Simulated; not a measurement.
# ZrSe2: the cost of one run

Computed with an electronic-structure code (DFT PBE+D3(BJ), scalar-relativistic, plane waves, PAW, unless a step's input says otherwise).

7 further runs of the same task are left out: 7 set aside as unsound or not needed. Runs told in other sessions of the task aren't counted.

## 1. The starting structure

It takes space group Cm (No. 8, monoclinic). Conventional cell: a = 6.503 Å, b = 3.755 Å, c = 23.875 Å, α = 90.00°, β = 90.00°, γ = 90.00°. Zr (site symmetry m) is surrounded by 6 Se at 2.69 Å. Around Se (site symmetry m) lie 3 Zr at 2.69 Å and 1 Se at 2.90 Å. Se (site symmetry m) has 3 Zr at 2.69 Å in its first shell of neighbours.

As a file:

```cif
data_structure
_symmetry_space_group_name_H-M 'Cm'
_symmetry_Int_Tables_number 8
_cell_length_a 6.5032
_cell_length_b 3.7546
_cell_length_c 23.8752
_cell_angle_alpha 90.000
_cell_angle_beta 90.000
_cell_angle_gamma 90.000
_cell_volume 582.97
loop_
_atom_site_label
_atom_site_type_symbol
_atom_site_symmetry_multiplicity
_atom_site_Wyckoff_symbol
_atom_site_fract_x
_atom_site_fract_y
_atom_site_fract_z
_atom_site_occupancy
Zr1 Zr 2 a 0.00000 0.00000 0.25524 1
Se1 Se 2 a 0.83333 0.50000 0.32199 1
Se2 Se 2 a 0.16667 0.50000 0.18848 1
Zr2 Zr 2 a 0.38889 0.50000 0.50644 1
Se3 Se 2 a 0.05556 0.50000 0.57320 1
Se4 Se 2 a 0.72222 0.50000 0.43969 1
```

This is the geometry of the first run shown, built on a cell relaxed beforehand with the same method.

## 2. The scan

Atoms count from 1 in the order of the input.

The upper layer of a bilayer is slid along a line and lifted, both layers rigid.

First coordinate, slide of the upper layer along the long diagonal of the hexagonal surface cell, from Se6 above Se2: 9 values from 0.00 to 5.78 Å, periodic. Second coordinate, distance between the facing planes of atoms: 6 values from 2.81 to 4.61 Å.

Nothing else is relaxed. Energies count from the two layers apart. Points are written as (first, second).

## 3. Grid point (5.78 Å, 2.81 Å)

A dipole layer in the vacuum cancels the field that periodic copies would set up if the slab's two faces differ.

Input file input.yaml:

```yaml
crystal:
  lattice:
    - [3.7546339992, 0.0, 0.0]
    - [-1.8773169996, 3.2516084253, 0.0]
    - [0.0, 0.0, 23.875211653]
  atoms:
    - { symbol: Zr, position: [0.0, 0.0, 0.2552355557] }
    - { symbol: Se, position: [0.3333333333, 0.6666666667, 0.3219911069] }
    - { symbol: Se, position: [0.6666666667, 0.3333333333, 0.1884800045] }
    - { symbol: Zr, position: [1.8888888889, 0.1111111111, 0.5064419497] }
    - { symbol: Se, position: [1.5555555556, -0.5555555556, 0.5731975009] }
    - { symbol: Se, position: [1.2222222222, -0.2222222222, 0.4396863986] }
basis:
  ecutwfc: 420
kpoints:
  mp_grid: { grid: [9, 9, 1] }
hamiltonian:
  xc: pbe
  pseudopotentials: { kind: paw, paw: { folder: soft_1 } }
  dispersion: d3bj
scf:
  occupations: { method: gaussian, width: 0.05 }
output:
  forces: true
  eigenvalues: true
  write_density: true
  write_potential: true
  elf: true
  volumetric_format: npy
efield:
  axis: 3
  dipole_correction: true
  ramp_width: 0.04
```

Launch:

```
$ dft run input.yaml --threads 2 --pin off --max-ram 6144MiB --backend cpu --events-out ev --progress --plain --runs-dir out
```

Q: Estimate wall time and peak memory on 2 threads of Intel Xeon 6975P-C (Granite Rapids), shared host.

About 16 s, with a peak of 0.7 GiB.
